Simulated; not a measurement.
# C3Si: geometry and frequencies at several levels

Aim: geometry and frequencies at several levels, for C3Si, with the cost of each level.

Computed with an electronic-structure code (the levels named in each step, unless a step's input says otherwise).

## (1) The system as given

Bond lengths: C1–C2 1.405 Å, C1–C3 1.406 Å, C2–C3 1.541 Å, C2–Si4 1.907 Å, C3–Si4 1.908 Å. Angles: C1–C2–C3 56.8°, C1–C2–Si4 123.0°, C3–C2–Si4 66.2°, C2–C1–C3 66.5°, C1–C3–C2 56.7°, C1–C3–Si4 122.9°, C2–C3–Si4 66.2°, C2–Si4–C3 47.6°.

As a file:

```xyz
4

C    -1.5931    0.0363   -0.6474
C    -0.5295   -0.7580   -0.1859
C    -0.4784    0.7814   -0.2236
Si    1.1123   -0.0259    0.4519
```

## (2) A rough first relaxation, PBE-D4/def2-SVP

The input, input.yaml:

```yaml
crystal:
  periodic: [false, false, false]
  atoms:
    - { symbol: C, position_ang: [-1.59314, 0.03626, -0.64743] }
    - { symbol: C, position_ang: [-0.5295, -0.75801, -0.18589] }
    - { symbol: C, position_ang: [-0.47837, 0.78145, -0.22362] }
    - { symbol: Si, position_ang: [1.11234, -0.02592, 0.45192] }
basis:
  gaussian: { orbitals: def2-SVP }
hamiltonian:
  xc: pbe
  dispersion: d4
relax:
  f_tol: 0.03
  max_steps: 200
```

Run with:

```bash
dft run input.yaml --threads 2 --pin off --max-ram 5120MiB --backend cpu --events-out ev --progress --plain --runs-dir out
```

The program printed, cut to the lines that bear on the results:

```text
Warning: RAYON_NUM_THREADS=2 ignored (pool sized by the plan → 2); use --threads N
[...]
Functional definition: PBE
[...]
670 factors; their error is unknown
[...]
mean field -10968.51379020 eV, -403.0854470641 hartree, gradient 1.8e-5 eV, S^2 0.000000; 3 other end points of the search recorded, 0 dependent functions left out
[...]
reference -10968.51381332 eV, -403.0854479137 hartree; 16, 16 occupied and 44, 44 virtual orbitals, 670 factors
relax step   1: F+E_penalty+E_count = -10968.62188810 eV  Δ(F+E_penalty+E_count) = +0.000e0 eV  max|allowed force component| = 2.515e0 eV/Å  Δτ_max = 0.0000 Å  (67 SCF iters, accepted)
[...]
relax step   3: F+E_penalty+E_count = -10968.74485589 eV  Δ(F+E_penalty+E_count) = -3.773e-2 eV  max|allowed force component| = 1.606e-1 eV/Å  Δτ_max = 0.0235 Å  (30 SCF iters, accepted)
[...]
relax step   4: F+E_penalty+E_count = -10968.74565945 eV  Δ(F+E_penalty+E_count) = -8.036e-4 eV  max|allowed force component| = 2.062e-2 eV/Å  Δτ_max = 0.0050 Å  (32 SCF iters, accepted)
670 factors; their error is unknown
[...]
mean field -10968.63771365 eV, -403.0900011669 hartree, gradient 2.0e-5 eV, S^2 0.000000; 2 other end points of the search recorded, 0 dependent functions left out
[...]
reference -10968.63773671 eV, -403.0900020145 hartree; 16, 16 occupied and 44, 44 virtual orbitals, 670 factors
Total energy: -10968.74568251 eV, -403.0939689493 hartree
Atom 0 at    -1.633189     0.037476    -0.663767 Å, force     0.020623    -0.000075     0.008478 eV/Å
Atom 1 at    -0.504985    -0.728719    -0.177024 Å, force    -0.012149     0.017685    -0.005693 eV/Å
Atom 2 at    -0.456129     0.750713    -0.213397 Å, force    -0.012951    -0.017972    -0.004665 eV/Å
Atom 3 at     1.105633    -0.025690     0.449167 Å, force     0.004476     0.000362     0.001880 eV/Å
Dipole moment:     0.754350    -0.017477     0.306609 e Å
```

Wall time 3.2 s (2 threads of Arm Neoverse V2, shared host); peak memory 0.097 GiB.

Step by step:

| step | E - E(step 1) (eV) | largest force component (eV/Å) |
| --- | --- | --- |
| 1 | 0.0000 | 2.5153 |
| 2 | -0.0852 | 1.0734 |
| 3 | -0.1230 | 0.1606 |
| 4 | -0.1238 | 0.0206 |

Step 1 is the start.

Before: Bond lengths: C1–C2 1.405 Å, C1–C3 1.406 Å, C2–C3 1.541 Å, C2–Si4 1.907 Å, C3–Si4 1.908 Å. Angles: C1–C2–C3 56.8°, C1–C2–Si4 123.0°, C3–C2–Si4 66.2°, C2–C1–C3 66.5°, C1–C3–C2 56.7°, C1–C3–Si4 122.9°, C2–C3–Si4 66.2°, C2–Si4–C3 47.6°.

After: Bond lengths: C1–C2 1.448 Å, C1–C3 1.448 Å, C2–C3 1.481 Å, C2–Si4 1.866 Å, C3–Si4 1.866 Å. Angles: C1–C2–C3 59.3°, C1–C2–Si4 125.9°, C3–C2–Si4 66.6°, C2–C1–C3 61.5°, C1–C3–C2 59.2°, C1–C3–Si4 125.9°, C2–C3–Si4 66.6°, C2–Si4–C3 46.8°.

## (3) Relaxation, HF/STO-3G

The input, input.yaml:

```yaml
crystal:
  periodic: [false, false, false]
  atoms:
    - { symbol: C, position_ang: [-1.63318889, 0.03747593, -0.66376698] }
    - { symbol: C, position_ang: [-0.50498485, -0.7287191, -0.17702383] }
    - { symbol: C, position_ang: [-0.4561291, 0.75071279, -0.21339655] }
    - { symbol: Si, position_ang: [1.10563284, -0.02568961, 0.44916736] }
basis:
  gaussian: { orbitals: STO-3G }
hamiltonian:
  xc: hf
relax:
  f_tol: 0.002
  max_steps: 150
```

Run with:

```bash
dft run input.yaml --threads 2 --pin off --max-ram 5120MiB --backend cpu --events-out ev --progress --plain --runs-dir out
```

The program printed, cut to the lines that bear on the results:

```text
Warning: RAYON_NUM_THREADS=2 ignored (pool sized by the plan → 2); use --threads N
[...]
Functional definition: HF
[...]
340 factors; integrals over basis functions are off by at most 9.5e-6 eV
[...]
mean field -10816.71510839 eV, -397.5069484005 hartree, gradient 2.7e-5 eV, S^2 0.000000; 0 other end points of the search recorded, 0 dependent functions left out
[...]
reference -10816.71510839 eV, -397.5069484005 hartree; 16, 16 occupied and 8, 8 virtual orbitals, 340 factors
relax step   1: F+E_penalty+E_count = -10816.71510839 eV  Δ(F+E_penalty+E_count) = +0.000e0 eV  max|allowed force component| = 2.348e0 eV/Å  Δτ_max = 0.0000 Å  (32 SCF iters, accepted)
[...]
relax step   4: F+E_penalty+E_count = -10816.81533790 eV  Δ(F+E_penalty+E_count) = -8.824e-5 eV  max|allowed force component| = 8.385e-2 eV/Å  Δτ_max = 0.0016 Å  (30 SCF iters, accepted)
[...]
relax step   5: F+E_penalty+E_count = -10816.81541035 eV  Δ(F+E_penalty+E_count) = -7.245e-5 eV  max|allowed force component| = 1.951e-4 eV/Å  Δτ_max = 0.0008 Å  (31 SCF iters, accepted)
340 factors; integrals over basis functions are off by at most 9.6e-6 eV
mean field -10816.81541035 eV, -397.5106344297 hartree, gradient 1.8e-5 eV, S^2 0.000000; 1 other end points of the search recorded, 0 dependent functions left out
[...]
reference -10816.81541035 eV, -397.5106344297 hartree; 16, 16 occupied and 8, 8 virtual orbitals, 340 factors
Total energy: -10816.81541035 eV, -397.5106344297 hartree
Atom 0 at    -1.630972     0.037431    -0.662815 Å, force    -0.000104     0.000112     0.000195 eV/Å
Atom 1 at    -0.487168    -0.711381    -0.170499 Å, force     0.000062    -0.000063    -0.000186 eV/Å
Atom 2 at    -0.439463     0.732556    -0.205991 Å, force     0.000052    -0.000106    -0.000188 eV/Å
Atom 3 at     1.068933    -0.024827     0.434285 Å, force    -0.000010     0.000057     0.000178 eV/Å
Dipole moment:     0.833808    -0.019305     0.338818 e Å
```

Run time: 0.79 s. Hardware: 2 threads of Arm Neoverse V2, shared host; peak memory 0.072 GiB.

The steps of the relaxation:

| step | energy from step 1 (eV) | largest force component (eV/Å) |
| --- | --- | --- |
| 1 | 0.0000 | 2.3483 |
| 2 | -0.0832 | 0.8019 |
| 3 | -0.1001 | 0.0785 |
| 4 | -0.1002 | 0.0838 |
| 5 | -0.1003 | 0.0002 |

Step 1 is the start.

Before: Bond lengths: C1–C2 1.448 Å, C1–C3 1.448 Å, C2–C3 1.481 Å, C2–Si4 1.866 Å, C3–Si4 1.866 Å. Angles: C1–C2–C3 59.3°, C1–C2–Si4 125.9°, C3–C2–Si4 66.6°, C2–C1–C3 61.5°, C1–C3–C2 59.2°, C1–C3–Si4 125.9°, C2–C3–Si4 66.6°, C2–Si4–C3 46.8°.

After: Bond lengths: C1–C2 1.453 Å, C1–C3 1.453 Å, C2–C3 1.445 Å, C2–Si4 1.805 Å, C3–Si4 1.805 Å. Angles: C1–C2–C3 60.2°, C1–C2–Si4 126.6°, C3–C2–Si4 66.4°, C2–C1–C3 59.6°, C1–C3–C2 60.2°, C1–C3–Si4 126.6°, C2–C3–Si4 66.4°, C2–Si4–C3 47.2°.

## (4) Frequencies, HF/STO-3G

The input, input.yaml:

```yaml
crystal:
  periodic: [false, false, false]
  atoms:
    - { symbol: C, position_ang: [-1.63097182, 0.03743144, -0.6628153] }
    - { symbol: C, position_ang: [-0.48716839, -0.71138066, -0.17049933] }
    - { symbol: C, position_ang: [-0.43946291, 0.73255646, -0.2059905] }
    - { symbol: Si, position_ang: [1.06893313, -0.02482723, 0.43428513] }
basis:
  gaussian: { orbitals: STO-3G }
hamiltonian:
  xc: hf
phonons: {}
```

Run with:

```bash
dft run input.yaml --threads 2 --pin off --max-ram 5120MiB --backend cpu --events-out ev --progress --plain --runs-dir out
```

The program printed, cut to the lines that bear on the results:

```text
Warning: RAYON_NUM_THREADS=2 ignored (pool sized by the plan → 2); use --threads N
[...]
Functional definition: HF
[...]
343 factors; integrals over basis functions are off by at most 8.4e-6 eV
[...]
mean field -10816.81540816 eV, -397.5106343491 hartree, gradient 2.1e-5 eV, S^2 0.000000; 0 other end points of the search recorded, 0 dependent functions left out
[...]
reference -10816.81540816 eV, -397.5106343491 hartree; 16, 16 occupied and 8, 8 virtual orbitals, 343 factors
[...]
343 factors; integrals over basis functions are off by at most 8.4e-6 eV
[...]
mean field -10816.81522862 eV, -397.5106277512 hartree, gradient 1.4e-6 eV, S^2 0.000000; 0 other end points of the search recorded, 0 dependent functions left out
[...]
reference -10816.81522862 eV, -397.5106277512 hartree; 16, 16 occupied and 8, 8 virtual orbitals, 343 factors
[...]
343 factors; integrals over basis functions are off by at most 8.5e-6 eV
[...]
reference -10816.81538555 eV, -397.5106335180 hartree; 16, 16 occupied and 8, 8 virtual orbitals, 343 factors
[...]
343 factors; integrals over basis functions are off by at most 8.4e-6 eV
mean field -10816.81538453 eV, -397.5106334808 hartree, gradient 1.4e-6 eV, S^2 0.000000; 0 other end points of the search recorded, 0 dependent functions left out
[...]
reference -10816.81538453 eV, -397.5106334808 hartree; 16, 16 occupied and 8, 8 virtual orbitals, 343 factors
Total energy: -10816.81540816 eV, -397.5106343491 hartree
Atom 0 at    -1.630972     0.037431    -0.662815 Å, force    -0.000067     0.000134     0.000210 eV/Å
Atom 1 at    -0.487168    -0.711381    -0.170499 Å, force    -0.000003    -0.000105    -0.000210 eV/Å
Atom 2 at    -0.439463     0.732556    -0.205990 Å, force    -0.000025    -0.000091    -0.000220 eV/Å
Atom 3 at     1.068933    -0.024827     0.434285 Å, force     0.000095     0.000063     0.000221 eV/Å
Dipole moment:     0.833811    -0.019306     0.338819 e Å
Vibrations: 179.74 296.58 832.33 1196.01 1228.11 1646.42 cm⁻¹, zero-point energy 0.333468 eV
```

It took 2.6 s on 2 threads of Arm Neoverse V2, shared host; peak memory 0.065 GiB.

Harmonic frequencies (cm⁻¹; negative: imaginary): 180, 297, 832, 1196, 1228, 1646.

## (5) Relaxation, HF/6-31G*

The input, input.yaml:

```yaml
crystal:
  periodic: [false, false, false]
  atoms:
    - { symbol: C, position_ang: [-1.63318889, 0.03747593, -0.66376698] }
    - { symbol: C, position_ang: [-0.50498485, -0.7287191, -0.17702383] }
    - { symbol: C, position_ang: [-0.4561291, 0.75071279, -0.21339655] }
    - { symbol: Si, position_ang: [1.10563284, -0.02568961, 0.44916736] }
basis:
  gaussian: { orbitals: "6-31G*" }
hamiltonian:
  xc: hf
relax:
  f_tol: 0.002
  max_steps: 150
```

Run with:

```bash
dft run input.yaml --threads 2 --pin off --max-ram 5120MiB --backend cpu --events-out ev --progress --plain --runs-dir out
```

The program printed, cut to the lines that bear on the results:

```text
Warning: RAYON_NUM_THREADS=2 ignored (pool sized by the plan → 2); use --threads N
[...]
Functional definition: HF
[...]
664 factors; integrals over basis functions are off by at most 2.8e-4 eV
[...]
mean field -10946.66245002 eV, -402.2824251240 hartree, gradient 2.0e-5 eV, S^2 0.000000; 0 other end points of the search recorded, 0 dependent functions left out
[...]
reference -10946.66245002 eV, -402.2824251240 hartree; 16, 16 occupied and 48, 48 virtual orbitals, 664 factors
relax step   1: F+E_penalty+E_count = -10946.66245002 eV  Δ(F+E_penalty+E_count) = +0.000e0 eV  max|allowed force component| = 1.762e0 eV/Å  Δτ_max = 0.0000 Å  (35 SCF iters, accepted)
[...]
relax step   4: F+E_penalty+E_count = -10946.75928309 eV  Δ(F+E_penalty+E_count) = -2.272e-4 eV  max|allowed force component| = 1.748e-2 eV/Å  Δτ_max = 0.0019 Å  (29 SCF iters, accepted)
[...]
relax step   5: F+E_penalty+E_count = -10946.75929321 eV  Δ(F+E_penalty+E_count) = -1.012e-5 eV  max|allowed force component| = 5.058e-4 eV/Å  Δτ_max = 0.0004 Å  (22 SCF iters, accepted)
664 factors; integrals over basis functions are off by at most 2.7e-4 eV
mean field -10946.75929321 eV, -402.2859840455 hartree, gradient 2.2e-5 eV, S^2 0.000000; 1 other end points of the search recorded, 0 dependent functions left out
[...]
reference -10946.75929321 eV, -402.2859840455 hartree; 16, 16 occupied and 48, 48 virtual orbitals, 664 factors
Total energy: -10946.75929321 eV, -402.2859840455 hartree
Atom 0 at    -1.609369     0.036961    -0.653991 Å, force     0.000496     0.000138     0.000231 eV/Å
Atom 1 at    -0.498851    -0.706490    -0.175466 Å, force    -0.000468     0.000218    -0.000228 eV/Å
Atom 2 at    -0.451445     0.728160    -0.210726 Å, force    -0.000506    -0.000447    -0.000218 eV/Å
Atom 3 at     1.070995    -0.024852     0.435163 Å, force     0.000478     0.000091     0.000215 eV/Å
Dipole moment:     0.738747    -0.017065     0.300188 e Å
```

It took 2.2 s on 2 threads of Arm Neoverse V2, shared host; peak memory 0.1 GiB.

Step by step:

```
step  energy from step 1 (eV)  largest force component (eV/Å)
   1                   0.0000                          1.7618
   2                  -0.0756                          0.9686
   3                  -0.0966                          0.1124
   4                  -0.0968                          0.0175
   5                  -0.0968                          0.0005
```

Step 1 is the start.

Before: Bond lengths: C1–C2 1.448 Å, C1–C3 1.448 Å, C2–C3 1.481 Å, C2–Si4 1.866 Å, C3–Si4 1.866 Å. Angles: C1–C2–C3 59.3°, C1–C2–Si4 125.9°, C3–C2–Si4 66.6°, C2–C1–C3 61.5°, C1–C3–C2 59.2°, C1–C3–Si4 125.9°, C2–C3–Si4 66.6°, C2–Si4–C3 46.8°.

After: Bond lengths: C1–C2 1.419 Å, C1–C3 1.420 Å, C2–C3 1.436 Å, C2–Si4 1.817 Å, C3–Si4 1.817 Å. Angles: C1–C2–C3 59.6°, C1–C2–Si4 126.3°, C3–C2–Si4 66.7°, C2–C1–C3 60.8°, C1–C3–C2 59.6°, C1–C3–Si4 126.3°, C2–C3–Si4 66.7°, C2–Si4–C3 46.5°.

## (6) Frequencies, HF/6-31G*

The input, input.yaml:

```yaml
crystal:
  periodic: [false, false, false]
  atoms:
    - { symbol: C, position_ang: [-1.609369, 0.03696137, -0.65399082] }
    - { symbol: C, position_ang: [-0.49885116, -0.70648968, -0.17546598] }
    - { symbol: C, position_ang: [-0.45144522, 0.72816019, -0.21072591] }
    - { symbol: Si, position_ang: [1.07099538, -0.02485187, 0.43516271] }
basis:
  gaussian: { orbitals: "6-31G*" }
hamiltonian:
  xc: hf
phonons: {}
```

Run with:

```bash
dft run input.yaml --threads 2 --pin off --max-ram 5120MiB --backend cpu --events-out ev --progress --plain --runs-dir out
```

The program printed, cut to the lines that bear on the results:

```text
Warning: RAYON_NUM_THREADS=2 ignored (pool sized by the plan → 2); use --threads N
[...]
Functional definition: HF
[...]
665 factors; integrals over basis functions are off by at most 2.7e-4 eV
[...]
mean field -10946.75929376 eV, -402.2859840657 hartree, gradient 1.4e-5 eV, S^2 0.000000; 0 other end points of the search recorded, 0 dependent functions left out
[...]
reference -10946.75929376 eV, -402.2859840657 hartree; 16, 16 occupied and 48, 48 virtual orbitals, 665 factors
[...]
665 factors; integrals over basis functions are off by at most 2.7e-4 eV
[...]
mean field -10946.75913380 eV, -402.2859781874 hartree, gradient 1.2e-6 eV, S^2 0.000000; 0 other end points of the search recorded, 0 dependent functions left out
[...]
reference -10946.75913380 eV, -402.2859781874 hartree; 16, 16 occupied and 48, 48 virtual orbitals, 665 factors
[...]
665 factors; integrals over basis functions are off by at most 2.7e-4 eV
[...]
reference -10946.75927460 eV, -402.2859833618 hartree; 16, 16 occupied and 48, 48 virtual orbitals, 665 factors
[...]
665 factors; integrals over basis functions are off by at most 2.7e-4 eV
mean field -10946.75927360 eV, -402.2859833249 hartree, gradient 1.3e-6 eV, S^2 0.000000; 0 other end points of the search recorded, 0 dependent functions left out
[...]
reference -10946.75927360 eV, -402.2859833249 hartree; 16, 16 occupied and 48, 48 virtual orbitals, 665 factors
Total energy: -10946.75929376 eV, -402.2859840657 hartree
Atom 0 at    -1.609369     0.036961    -0.653991 Å, force     0.000495     0.000138     0.000230 eV/Å
Atom 1 at    -0.498851    -0.706490    -0.175466 Å, force    -0.000464     0.000221    -0.000226 eV/Å
Atom 2 at    -0.451445     0.728160    -0.210726 Å, force    -0.000504    -0.000448    -0.000217 eV/Å
Atom 3 at     1.070995    -0.024852     0.435163 Å, force     0.000474     0.000090     0.000214 eV/Å
Dipole moment:     0.738747    -0.017065     0.300188 e Å
Vibrations: 334.98 392.00 763.45 1118.78 1163.90 1554.18 cm⁻¹, zero-point energy 0.330250 eV
```

Run time: 7.4 s. Hardware: 2 threads of Arm Neoverse V2, shared host; peak memory 0.098 GiB.

Harmonic frequencies (cm⁻¹; negative: imaginary): 335, 392, 763, 1119, 1164, 1554.

## (7) Relaxation, LDA/def2-SVP

The input, input.yaml:

```yaml
crystal:
  periodic: [false, false, false]
  atoms:
    - { symbol: C, position_ang: [-1.63318889, 0.03747593, -0.66376698] }
    - { symbol: C, position_ang: [-0.50498485, -0.7287191, -0.17702383] }
    - { symbol: C, position_ang: [-0.4561291, 0.75071279, -0.21339655] }
    - { symbol: Si, position_ang: [1.10563284, -0.02568961, 0.44916736] }
basis:
  gaussian: { orbitals: def2-SVP }
hamiltonian:
  xc: lda
relax:
  f_tol: 0.002
  max_steps: 150
```

Run with:

```bash
dft run input.yaml --threads 2 --pin off --max-ram 5120MiB --backend cpu --events-out ev --progress --plain --runs-dir out
```

The program printed, cut to the lines that bear on the results:

```text
Warning: RAYON_NUM_THREADS=2 ignored (pool sized by the plan → 2); use --threads N
[...]
Functional definition: SPW92
[...]
670 factors; their error is unknown
[...]
mean field -10916.31054085 eV, -401.1670130350 hartree, gradient 1.6e-5 eV, S^2 0.000000; 1 other end points of the search recorded, 0 dependent functions left out
[...]
reference -10916.31056264 eV, -401.1670138360 hartree; 16, 16 occupied and 44, 44 virtual orbitals, 670 factors
relax step   1: F+E_penalty+E_count = -10916.31054085 eV  Δ(F+E_penalty+E_count) = +0.000e0 eV  max|allowed force component| = 7.443e-1 eV/Å  Δτ_max = 0.0000 Å  (45 SCF iters, accepted)
[...]
relax step   4: F+E_penalty+E_count = -10916.32320502 eV  Δ(F+E_penalty+E_count) = +4.217e-4 eV  max|allowed force component| = 1.592e-1 eV/Å  Δτ_max = 0.0044 Å  (31 SCF iters, rejected (line search))
[...]
relax step   5: F+E_penalty+E_count = -10916.32365501 eV  Δ(F+E_penalty+E_count) = -2.834e-5 eV  max|allowed force component| = 1.003e-4 eV/Å  Δτ_max = 0.0009 Å  (23 SCF iters, accepted)
670 factors; their error is unknown
[...]
mean field -10916.32365501 eV, -401.1674949716 hartree, gradient 1.5e-5 eV, S^2 0.000000; 2 other end points of the search recorded, 0 dependent functions left out
[...]
reference -10916.32367678 eV, -401.1674957716 hartree; 16, 16 occupied and 44, 44 virtual orbitals, 670 factors
Total energy: -10916.32367678 eV, -401.1674957716 hartree
Atom 0 at    -1.625711     0.037350    -0.660653 Å, force    -0.000080     0.000053    -0.000023 eV/Å
Atom 1 at    -0.503925    -0.717386    -0.177090 Å, force     0.000064    -0.000100     0.000019 eV/Å
Atom 2 at    -0.455788     0.739253    -0.212889 Å, force     0.000063     0.000012     0.000015 eV/Å
Atom 3 at     1.096754    -0.025436     0.445612 Å, force    -0.000047     0.000036    -0.000012 eV/Å
Dipole moment:     0.767507    -0.017707     0.311899 e Å
```

Run time: 2 s. Hardware: 2 threads of Arm Neoverse V2, shared host; peak memory 0.096 GiB.

Relaxation path:

```csv
step,energy from step 1 (eV),largest force component (eV/Å)
1,0.0000,0.7443
2,-0.0093,0.4248
3,-0.0131,0.0408
4,-0.0127,0.1592
5,-0.0131,0.0001
```

Step 1 is the start. Step 4 was tried and not accepted.

Before: Bond lengths: C1–C2 1.448 Å, C1–C3 1.448 Å, C2–C3 1.481 Å, C2–Si4 1.866 Å, C3–Si4 1.866 Å. Angles: C1–C2–C3 59.3°, C1–C2–Si4 125.9°, C3–C2–Si4 66.6°, C2–C1–C3 61.5°, C1–C3–C2 59.2°, C1–C3–Si4 125.9°, C2–C3–Si4 66.6°, C2–Si4–C3 46.8°.

After: Bond lengths: C1–C2 1.436 Å, C1–C3 1.436 Å, C2–C3 1.458 Å, C2–Si4 1.852 Å, C3–Si4 1.852 Å. Angles: C1–C2–C3 59.5°, C1–C2–Si4 126.3°, C3–C2–Si4 66.8°, C2–C1–C3 61.0°, C1–C3–C2 59.5°, C1–C3–Si4 126.3°, C2–C3–Si4 66.8°, C2–Si4–C3 46.4°.

## (8) Frequencies, LDA/def2-SVP

The input, input.yaml:

```yaml
crystal:
  periodic: [false, false, false]
  atoms:
    - { symbol: C, position_ang: [-1.6257113, 0.03734981, -0.66065323] }
    - { symbol: C, position_ang: [-0.50392519, -0.71738587, -0.17709037] }
    - { symbol: C, position_ang: [-0.45578791, 0.73925254, -0.21288881] }
    - { symbol: Si, position_ang: [1.09675439, -0.02543647, 0.44561241] }
basis:
  gaussian: { orbitals: def2-SVP }
hamiltonian:
  xc: lda
phonons: {}
```

Run with:

```bash
dft run input.yaml --threads 2 --pin off --max-ram 5120MiB --backend cpu --events-out ev --progress --plain --runs-dir out
```

The program printed, cut to the lines that bear on the results:

```text
Warning: RAYON_NUM_THREADS=2 ignored (pool sized by the plan → 2); use --threads N
[...]
Functional definition: SPW92
[...]
670 factors; their error is unknown
[...]
mean field -10916.32365501 eV, -401.1674949717 hartree, gradient 2.1e-5 eV, S^2 0.000000; 1 other end points of the search recorded, 0 dependent functions left out
[...]
reference -10916.32367678 eV, -401.1674957716 hartree; 16, 16 occupied and 44, 44 virtual orbitals, 670 factors
[...]
670 factors; their error is unknown
mean field -10916.32351854 eV, -401.1674899565 hartree, gradient 2.5e-6 eV, S^2 0.000000; 0 other end points of the search recorded, 0 dependent functions left out
[...]
reference -10916.32354031 eV, -401.1674907564 hartree; 16, 16 occupied and 44, 44 virtual orbitals, 670 factors
[...]
670 factors; their error is unknown
[...]
reference -10916.32366323 eV, -401.1674952739 hartree; 16, 16 occupied and 44, 44 virtual orbitals, 670 factors
[...]
670 factors; their error is unknown
[...]
mean field -10916.32364142 eV, -401.1674944724 hartree, gradient 2.3e-6 eV, S^2 0.000000; 0 other end points of the search recorded, 0 dependent functions left out
[...]
reference -10916.32366319 eV, -401.1674952723 hartree; 16, 16 occupied and 44, 44 virtual orbitals, 670 factors
Total energy: -10916.32367678 eV, -401.1674957716 hartree
Atom 0 at    -1.625711     0.037350    -0.660653 Å, force    -0.000079     0.000053    -0.000020 eV/Å
Atom 1 at    -0.503925    -0.717386    -0.177090 Å, force     0.000063    -0.000099     0.000018 eV/Å
Atom 2 at    -0.455788     0.739253    -0.212889 Å, force     0.000063     0.000010     0.000014 eV/Å
Atom 3 at     1.096754    -0.025436     0.445612 Å, force    -0.000047     0.000036    -0.000012 eV/Å
Dipole moment:     0.767507    -0.017707     0.311899 e Å
Vibrations: 94.73 428.94 671.12 1048.44 1083.08 1436.74 cm⁻¹, zero-point energy 0.295272 eV
```

Wall time 6.5 s (2 threads of Arm Neoverse V2, shared host); peak memory 0.085 GiB.

Harmonic frequencies (cm⁻¹; negative: imaginary): 95, 429, 671, 1048, 1083, 1437.

(Continued in part 2 of 2.)
